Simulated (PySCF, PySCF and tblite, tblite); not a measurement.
# C5H7NS2: telling isomers apart by computed NMR, part 3 of 4

PySCF and tblite. Atoms count from 0. Earlier steps stand in the parts before.

## 11. GFN2-xTB relaxation, isomer D, conformer 1

The job: settings as JSON, then the geometry in Å.

```
{"job": {"xc": "GFN2-xTB", "basis": "xTB", "kind": "relax"}, "charge": 0, "multiplicity": 1}
C      2.494200    -0.399100    -0.022500
S      1.043000    -0.875200    -1.015100
C     -0.112600     0.311200    -0.465000
C      0.041100     1.729000    -0.629500
N     -0.936300     2.494000    -0.148500
S     -2.126100     1.515900     0.463300
C     -1.332400     0.034300     0.126000
C     -1.955300    -1.264500     0.483600
H      2.840900     0.595400    -0.308400
H      2.236100    -0.401100     1.048500
H      3.292400    -1.112100    -0.195600
H      0.882300     2.218400    -1.076100
H     -2.113900    -1.873700    -0.410800
H     -2.933400    -1.145000     0.956600
H     -1.324300    -1.819600     1.171500
```

The program printed:

```text
step      E/eV     max force
  0    -644.05664    1.847
  1    -644.11450    0.878
  2    -644.12601    0.216
  3    -644.13061    0.198
  4    -644.13505    0.207
  5    -644.13795    0.140
  6    -644.13973    0.113
  7    -644.14102    0.086
  8    -644.14205    0.081
  9    -644.14286    0.067
 10    -644.14356    0.068
 11    -644.14429    0.071
 12    -644.14516    0.107
 13    -644.14615    0.112
 14    -644.14716    0.082
 15    -644.14807    0.089
 16    -644.14882    0.071
 17    -644.14936    0.046
 18    -644.14968    0.034
 19    -644.14968    0.034
 20    -644.14978    0.027
 21    -644.14995    0.024
 22    -644.15001    0.020
 23    -644.15015    0.021
 24    -644.15022    0.027
 25    -644.15031    0.029
 26    -644.15040    0.032
 27    -644.15051    0.026
 28    -644.15063    0.031
 29    -644.15078    0.034
 30    -644.15097    0.046
 31    -644.15128    0.071
 32    -644.15173    0.078
 33    -644.15230    0.061
 34    -644.15291    0.064
 35    -644.15355    0.072
 36    -644.15432    0.105
 37    -644.15527    0.111
 38    -644.15647    0.085
 39    -644.15784    0.108
 40    -644.15935    0.109
 41    -644.16097    0.109
 42    -644.16263    0.106
 43    -644.16315    0.150
 44    -644.16484    0.168
 45    -644.16634    0.092
 46    -644.16784    0.075
 47    -644.16892    0.077
 48    -644.16992    0.079
 49    -644.17090    0.066
 50    -644.17163    0.064
 51    -644.17174    0.106
 52    -644.17262    0.062
 53    -644.17316    0.057
 54    -644.17433    0.061
 55    -644.17485    0.075
 56    -644.17579    0.087
 57    -644.17697    0.083
 58    -644.17846    0.084
 59    -644.17925    0.074
 60    -644.17970    0.061
 61    -644.17995    0.080
 62    -644.18022    0.042
 63    -644.18044    0.036
 64    -644.18068    0.060
 65    -644.18102    0.079
 66    -644.18142    0.068
 67    -644.18182    0.051
 68    -644.18226    0.054
 69    -644.18285    0.082
 70    -644.18382    0.131
 71    -644.18522    0.152
 72    -644.18668    0.116
 73    -644.18771    0.076
 74    -644.18777    0.142
 75    -644.18860    0.058
 76    -644.18890    0.045
 77    -644.18944    0.036
 78    -644.18963    0.038
 79    -644.18989    0.040
 80    -644.19007    0.038
 81    -644.19023    0.028
 82    -644.19035    0.026
 83    -644.19052    0.029
 84    -644.19068    0.027
 85    -644.19080    0.025
 86    -644.19087    0.021
 87    -644.19093    0.017
 88    -644.19098    0.016
 89    -644.19102    0.015
 90    -644.19106    0.019
 91    -644.19108    0.018
 92    -644.19111    0.014
 93    -644.19114    0.010
 94    -644.19118    0.013
 95    -644.19121    0.014
 96    -644.19124    0.012
 97    -644.19125    0.008
 98    -644.19127    0.009
 99    -644.19128    0.009
100    -644.19129    0.012
101    -644.19130    0.011
102    -644.19132    0.013
103    -644.19134    0.012
104    -644.19137    0.017
105    -644.19141    0.016
106    -644.19143    0.013
107    -644.19145    0.011
108    -644.19147    0.009
109    -644.19149    0.008
110    -644.19150    0.007
111    -644.19151    0.008
112    -644.19152    0.009
113    -644.19153    0.010
114    -644.19155    0.013
115    -644.19157    0.016
116    -644.19160    0.017
117    -644.19165    0.019
118    -644.19173    0.023
119    -644.19183    0.025
120    -644.19196    0.034
121    -644.19210    0.033
122    -644.19223    0.048
123    -644.19217    0.055
124    -644.19241    0.024
125    -644.19246    0.021
126    -644.19251    0.022
127    -644.19254    0.014
128    -644.19257    0.016
129    -644.19260    0.010
130    -644.19262    0.012
131    -644.19264    0.013
132    -644.19266    0.011
133    -644.19268    0.009
134    -644.19270    0.011
135    -644.19273    0.014
136    -644.19274    0.015
137    -644.19277    0.013
138    -644.19281    0.014
139    -644.19285    0.017
140    -644.19289    0.014
141    -644.19291    0.013
142    -644.19294    0.012
143    -644.19296    0.010
144    -644.19299    0.011
145    -644.19301    0.011
146    -644.19303    0.010
147    -644.19305    0.017
148    -644.19306    0.011
149    -644.19307    0.017
150    -644.19309    0.012
151    -644.19310    0.010
152    -644.19312    0.009
153    -644.19313    0.009
154    -644.19314    0.011
155    -644.19316    0.012
156    -644.19318    0.011
157    -644.19319    0.007
158    -644.19320    0.004
159    -644.19320    0.002
```

Hardware: 1 thread of Arm Neoverse V1, shared host.

Relaxing gained 0.137 eV and moved the atoms by 0.49 Å on average (rms).

## 12. Shieldings, isomer D, conformer 1: PBE0/pcSseg-1

The job: settings as JSON, then the geometry in Å.

```
{"job": {"xc": "PBE0", "basis": "pcSseg-1", "kind": "nmr", "pop": false}, "charge": 0, "multiplicity": 1}
C      2.628137    -0.232735    -0.174402
S      1.043756    -1.118170    -0.222686
C     -0.105943     0.209192    -0.113799
C      0.156040     1.587480    -0.275151
N     -0.873778     2.377446    -0.148624
S     -2.234499     1.533921     0.162052
C     -1.441757     0.001861     0.146325
C     -2.146282    -1.284148     0.360517
H      2.758117     0.346020    -1.084221
H      2.665455     0.403596     0.704641
H      3.394545    -0.999185    -0.112309
H      1.112586     2.030242    -0.487879
H     -2.445362    -1.717401    -0.594938
H     -3.037039    -1.139558     0.966700
H     -1.478390    -1.990571     0.851862
```

The program printed:

```text
coarse grid: 14080 points
cycle   1  E = -1045.1418159903  dE =  1.349e+00  |g| = 3.426e-01  |ddm| = 3.962e+00
cycle   2  E = -1045.1311788759  dE =  1.064e-02  |g| = 4.171e-01  |ddm| = 8.196e-01
cycle   3  E = -1045.1683664601  dE = -3.719e-02  |g| = 1.271e-01  |ddm| = 4.918e-01
cycle   4  E = -1045.1716480048  dE = -3.282e-03  |g| = 4.818e-02  |ddm| = 1.575e-01
cycle   5  E = -1045.1722167034  dE = -5.687e-04  |g| = 1.258e-02  |ddm| = 6.380e-02
cycle   6  E = -1045.1722531788  dE = -3.648e-05  |g| = 4.915e-03  |ddm| = 2.047e-02
cycle   7  E = -1045.1722587941  dE = -5.615e-06  |g| = 1.541e-03  |ddm| = 6.192e-03
final grid: 128128 points
cycle   8  E = -1045.2235101165  dE = -3.331e-05  |g| = 1.066e-02  |ddm| = 3.726e-02
cycle   9  E = -1045.2234874081  dE =  2.271e-05  |g| = 1.437e-02  |ddm| = 2.225e-02
cycle  10  E = -1045.2235369892  dE = -4.958e-05  |g| = 1.107e-03  |ddm| = 1.422e-02
cycle  11  E = -1045.2235372831  dE = -2.939e-07  |g| = 2.645e-04  |ddm| = 1.480e-03
cycle  12  E = -1045.2235372972  dE = -1.412e-08  |g| = 1.251e-04  |ddm| = 3.574e-04
cycle  13  E = -1045.2235373006  dE = -3.338e-09  |g| = 4.844e-05  |ddm| = 1.518e-04
cycle  14  E = -1045.2235373011  dE = -5.891e-10  |g| = 1.344e-05  |ddm| = 7.000e-05
converged SCF energy = -1045.2235373011

GIAO shielding tensors (ppm)
atom      isotropic    diamagn.    paramagn.     s11        s22        s33       span
  0 C      166.580     252.101     -85.522    153.159    161.979    184.600     31.441
  1 S      529.770    1058.019    -528.249    370.322    488.792    730.196    359.875
  2 C       51.303     262.688    -211.385    -17.380     46.295    124.995    142.375
  3 C       31.829     250.626    -218.798    -49.503     30.195    114.794    164.298
  4 N      -73.940     330.014    -403.954   -327.997   -121.271    227.449    555.446
  5 S       95.304    1058.282    -962.978   -102.343    176.144    212.111    314.453
  6 C       23.860     264.589    -240.729    -55.307     -0.092    126.980    182.288
  7 C      173.298     245.270     -71.971    156.202    176.851    186.842     30.640
  8 H       28.778      30.653      -1.876     23.894     26.328     36.111     12.218
  9 H       29.195      31.047      -1.852     24.560     26.943     36.080     11.520
 10 H       29.335      28.826       0.509     23.911     26.670     37.423     13.512
 11 H       23.751      31.907      -8.156     18.882     24.105     28.266      9.385
 12 H       29.383      28.104       1.279     25.413     26.056     36.680     11.267
 13 H       29.079      27.827       1.252     23.130     28.419     35.687     12.557
 14 H       29.058      29.754      -0.697     23.322     29.945     33.906     10.584
```

It took 23 s on 1 thread of Arm Neoverse V1, shared host.

This run: HOMO -6.24 eV, LUMO -0.84 eV; dipole 2.07 D.

## 13. Averages, isomer D: properties at PBE0/pcSseg-1

The job: settings as JSON, then the geometry in Å.

```
{"job": {"study": "conf", "smiles": "CSc1cnsc1C", "search": {"seed": 5012, "n_embed": 60, "ff_keep": 14, "window": 2.5, "nmax": 4, "temps": [250, 298.15, 350], "t_ref": 298.15, "order": 0.002}, "level": {"nmr": {"xc": "PBE0", "basis": "pcSseg-1"}}, "kind": "conf"}, "charge": 0, "multiplicity": 1}
C      2.628137    -0.232735    -0.174402
S      1.043756    -1.118170    -0.222686
C     -0.105943     0.209192    -0.113799
C      0.156040     1.587480    -0.275151
N     -0.873778     2.377446    -0.148624
S     -2.234499     1.533921     0.162052
C     -1.441757     0.001861     0.146325
C     -2.146282    -1.284148     0.360517
H      2.758117     0.346020    -1.084221
H      2.665455     0.403596     0.704641
H      3.394545    -0.999185    -0.112309
H      1.112586     2.030242    -0.487879
H     -2.445362    -1.717401    -0.594938
H     -3.037039    -1.139558     0.966700
H     -1.478390    -1.990571     0.851862
```

The program printed:

```text
conformer  sym    E(xTB)   E(DFT)   G(298.15 K)  weight  dipole/D
    1     C1      0.000    0.000    0.000   1.0000    2.071

mean shielding (ppm) by class
class atoms           250 K   298.15 K      350 K
  0 C  0            166.579    166.579    166.579
  1 S  1             529.77     529.77     529.77
  2 C  2             51.303     51.303     51.303
  3 C  3             31.829     31.829     31.829
  4 N  4             -73.94     -73.94     -73.94
  5 S  5             95.304     95.304     95.304
  6 C  6              23.86      23.86      23.86
  7 C  7            173.298    173.298    173.298
  8 H  8,9,10        29.102     29.102     29.102
  9 H  11            23.751     23.751     23.751
 10 H  12,13,14      29.173     29.173     29.173
```

The search (ETKDG and KDG, MMFF94s, GFN2-xTB) embedded 60 structures, kept 1 distinct ones after the force field and 1 after xTB; 1 was carried on (window 2.5 kcal/mol at the search's own energies). Energies: PBE0/pcSseg-1 with D3(BJ).

Conformer by conformer (298 K):

| no. | group | mirror pair | ΔE xTB | ΔE DFT | ΔG | weight (%) | μ (D) | C0–S1–C2–C3 (°) | A, B, C (GHz) |
| --- | --- | --- | --- | --- | --- | --- | --- | --- | --- |
| 1 | C1 | yes | 0.00 | 0.00 | 0.00 | 100.0 | 2.07 | 13 | 2.72, 1.09, 0.79 |

Energies in kcal/mol. ΔG holds xTB vibrations and rotation, symmetry numbers and mirror pairs.

Shifts against references run at the same level (13C TMS 186.9, 33S CS2 504, 15N NH3 267.7, 1H TMS 31.72 ppm of shielding), by class of atoms, at 298 K:

| atoms | environment | average |
| --- | --- | --- |
| C6 | substituted aromatic carbon next to the ring sulfur | 163.1 |
| C3 | aromatic CH next to a ring nitrogen | 155.1 |
| C2 | aromatic carbon bearing sulfur | 135.6 |
| C0 | methyl carbon bonded to S | 20.3 |
| C7 | methyl carbon on an aromatic ring | 13.6 |
| H11 | hydrogen on an aromatic CH next to a ring nitrogen | 7.97 |
| H8, H9, H10 | hydrogen on a methyl carbon bonded to S | 2.61 |
| H12, H13, H14 | hydrogen on a methyl carbon on an aromatic ring | 2.54 |
| S5 | aromatic ring sulfur | 408 |
| S1 | sulfide sulfur | -26 |
| N4 | pyridine-type nitrogen of an azole | 341.7 |

Effective distances for nuclear Overhauser effects, ⟨r⁻⁶⟩^(−1/6) over all pairs of two classes (Å): H8···H11 2.64.

## 14. GFN2-xTB relaxation, isomer E, conformer 1

The job: settings as JSON, then the geometry in Å.

```
{"job": {"xc": "GFN2-xTB", "basis": "xTB", "kind": "relax"}, "charge": 0, "multiplicity": 1}
C      3.356900     0.028100     0.538500
S      2.088600     1.167100    -0.107800
C      0.634100     0.215500     0.110900
C     -0.651500     0.736700    -0.280300
C     -1.638800    -0.201800    -0.002200
C     -3.108100    -0.133100    -0.230500
S     -0.902000    -1.585700     0.664700
N      0.654500    -1.000400     0.628700
H      3.379100    -0.895400    -0.045200
H      4.324700     0.508000     0.470200
H      3.159000    -0.206800     1.589200
H     -0.833200     1.701500    -0.702600
H     -3.393200     0.830100    -0.658200
H     -3.428100    -0.924300    -0.912200
H     -3.646500    -0.231600     0.720400
```

The program printed:

```text
step      E/eV     max force
  0    -644.27226    1.456
  1    -644.32548    0.739
  2    -644.34140    0.256
  3    -644.34836    0.187
  4    -644.35184    0.135
  5    -644.35417    0.105
  6    -644.35552    0.095
  7    -644.35727    0.121
  8    -644.35886    0.113
  9    -644.36021    0.077
 10    -644.36107    0.066
 11    -644.36163    0.058
 12    -644.36211    0.056
 13    -644.36268    0.068
 14    -644.36337    0.075
 15    -644.36410    0.072
 16    -644.36470    0.059
 17    -644.36511    0.044
 18    -644.36538    0.042
 19    -644.36556    0.037
 20    -644.36556    0.036
 21    -644.36564    0.023
 22    -644.36580    0.031
 23    -644.36586    0.031
 24    -644.36600    0.031
 25    -644.36610    0.031
 26    -644.36622    0.030
 27    -644.36631    0.028
 28    -644.36640    0.029
 29    -644.36649    0.028
 30    -644.36659    0.028
 31    -644.36668    0.027
 32    -644.36675    0.025
 33    -644.36681    0.020
 34    -644.36687    0.024
 35    -644.36693    0.021
 36    -644.36699    0.024
 37    -644.36705    0.029
 38    -644.36710    0.027
 39    -644.36715    0.021
 40    -644.36718    0.015
 41    -644.36720    0.010
 42    -644.36721    0.009
 43    -644.36722    0.009
 44    -644.36723    0.006
 45    -644.36723    0.005
 46    -644.36723    0.004
```

Gain 0.095 eV; displacement 0.06 Å root mean square.

## 15. Shieldings, isomer E, conformer 1: PBE0/pcSseg-1

The job: settings as JSON, then the geometry in Å.

```
{"job": {"xc": "PBE0", "basis": "pcSseg-1", "kind": "nmr", "pop": false}, "charge": 0, "multiplicity": 1}
C      3.302826     0.004798     0.543888
S      2.091547     1.183521    -0.109839
C      0.632823     0.252050     0.093993
C     -0.647544     0.737029    -0.275400
C     -1.602438    -0.195655    -0.005475
C     -3.068833    -0.134237    -0.220200
S     -0.835364    -1.592042     0.681818
N      0.669885    -0.951130     0.605666
H      3.270558    -0.900902    -0.052939
H      4.274263     0.482625     0.472066
H      3.055141    -0.218025     1.576604
H     -0.816244     1.705954    -0.705708
H     -3.343308     0.823339    -0.656077
H     -3.389963    -0.932111    -0.889048
H     -3.597763    -0.257221     0.724319
```

The program printed:

```text
coarse grid: 14080 points
cycle   1  E = -1045.1438992702  dE =  1.349e+00  |g| = 3.820e-01  |ddm| = 3.979e+00
cycle   2  E = -1045.1260639087  dE =  1.784e-02  |g| = 4.876e-01  |ddm| = 8.516e-01
cycle   3  E = -1045.1767738233  dE = -5.071e-02  |g| = 1.286e-01  |ddm| = 5.278e-01
cycle   4  E = -1045.1800164207  dE = -3.243e-03  |g| = 4.785e-02  |ddm| = 1.523e-01
cycle   5  E = -1045.1805904387  dE = -5.740e-04  |g| = 1.147e-02  |ddm| = 7.066e-02
cycle   6  E = -1045.1806229982  dE = -3.256e-05  |g| = 4.193e-03  |ddm| = 1.863e-02
cycle   7  E = -1045.1806268035  dE = -3.805e-06  |g| = 1.638e-03  |ddm| = 5.811e-03
final grid: 128128 points
cycle   8  E = -1045.2313288369  dE = -2.448e-05  |g| = 1.050e-02  |ddm| = 3.296e-02
cycle   9  E = -1045.2313057059  dE =  2.313e-05  |g| = 1.434e-02  |ddm| = 2.195e-02
cycle  10  E = -1045.2313549525  dE = -4.925e-05  |g| = 1.304e-03  |ddm| = 1.410e-02
cycle  11  E = -1045.2313553061  dE = -3.536e-07  |g| = 3.694e-04  |ddm| = 1.411e-03
cycle  12  E = -1045.2313553329  dE = -2.682e-08  |g| = 1.627e-04  |ddm| = 5.617e-04
cycle  13  E = -1045.2313553392  dE = -6.302e-09  |g| = 4.349e-05  |ddm| = 1.961e-04
cycle  14  E = -1045.2313553396  dE = -4.118e-10  |g| = 1.581e-05  |ddm| = 5.876e-05
converged SCF energy = -1045.2313553396

GIAO shielding tensors (ppm)
atom      isotropic    diamagn.    paramagn.     s11        s22        s33       span
  0 C      167.147     249.921     -82.774    157.885    163.404    180.151     22.266
  1 S      463.315    1056.803    -593.489    209.516    434.849    745.578    536.061
  2 C       17.653     259.078    -241.425    -49.815      7.663     95.112    144.927
  3 C       62.784     253.584    -190.800    -10.063     66.560    131.853    141.916
  4 C        9.839     268.452    -258.613    -75.560    -16.947    122.024    197.584
  5 C      170.933     243.698     -72.765    154.717    168.588    189.494     34.777
  6 S      100.150    1058.576    -958.426   -104.730    195.360    209.819    314.549
  7 N      -36.486     330.740    -367.226   -250.450    -66.357    207.349    457.799
  8 H       28.815      30.071      -1.256     23.827     26.750     35.868     12.041
  9 H       29.663      27.475       2.189     24.553     26.771     37.666     13.113
 10 H       28.810      29.905      -1.095     23.815     26.772     35.843     12.028
 11 H       24.958      34.019      -9.061     21.595     24.837     28.444      6.849
 12 H       29.024      28.172       0.852     23.551     28.295     35.227     11.676
 13 H       29.004      27.213       1.791     24.059     27.552     35.402     11.343
 14 H       29.005      27.029       1.976     24.050     27.568     35.397     11.347
```

It took 22 s on 1 thread of Arm Neoverse V1, shared host.

This run: HOMO -6.23 eV, LUMO -0.73 eV; dipole 1.71 D.

(Continued in part 4 of 4.)
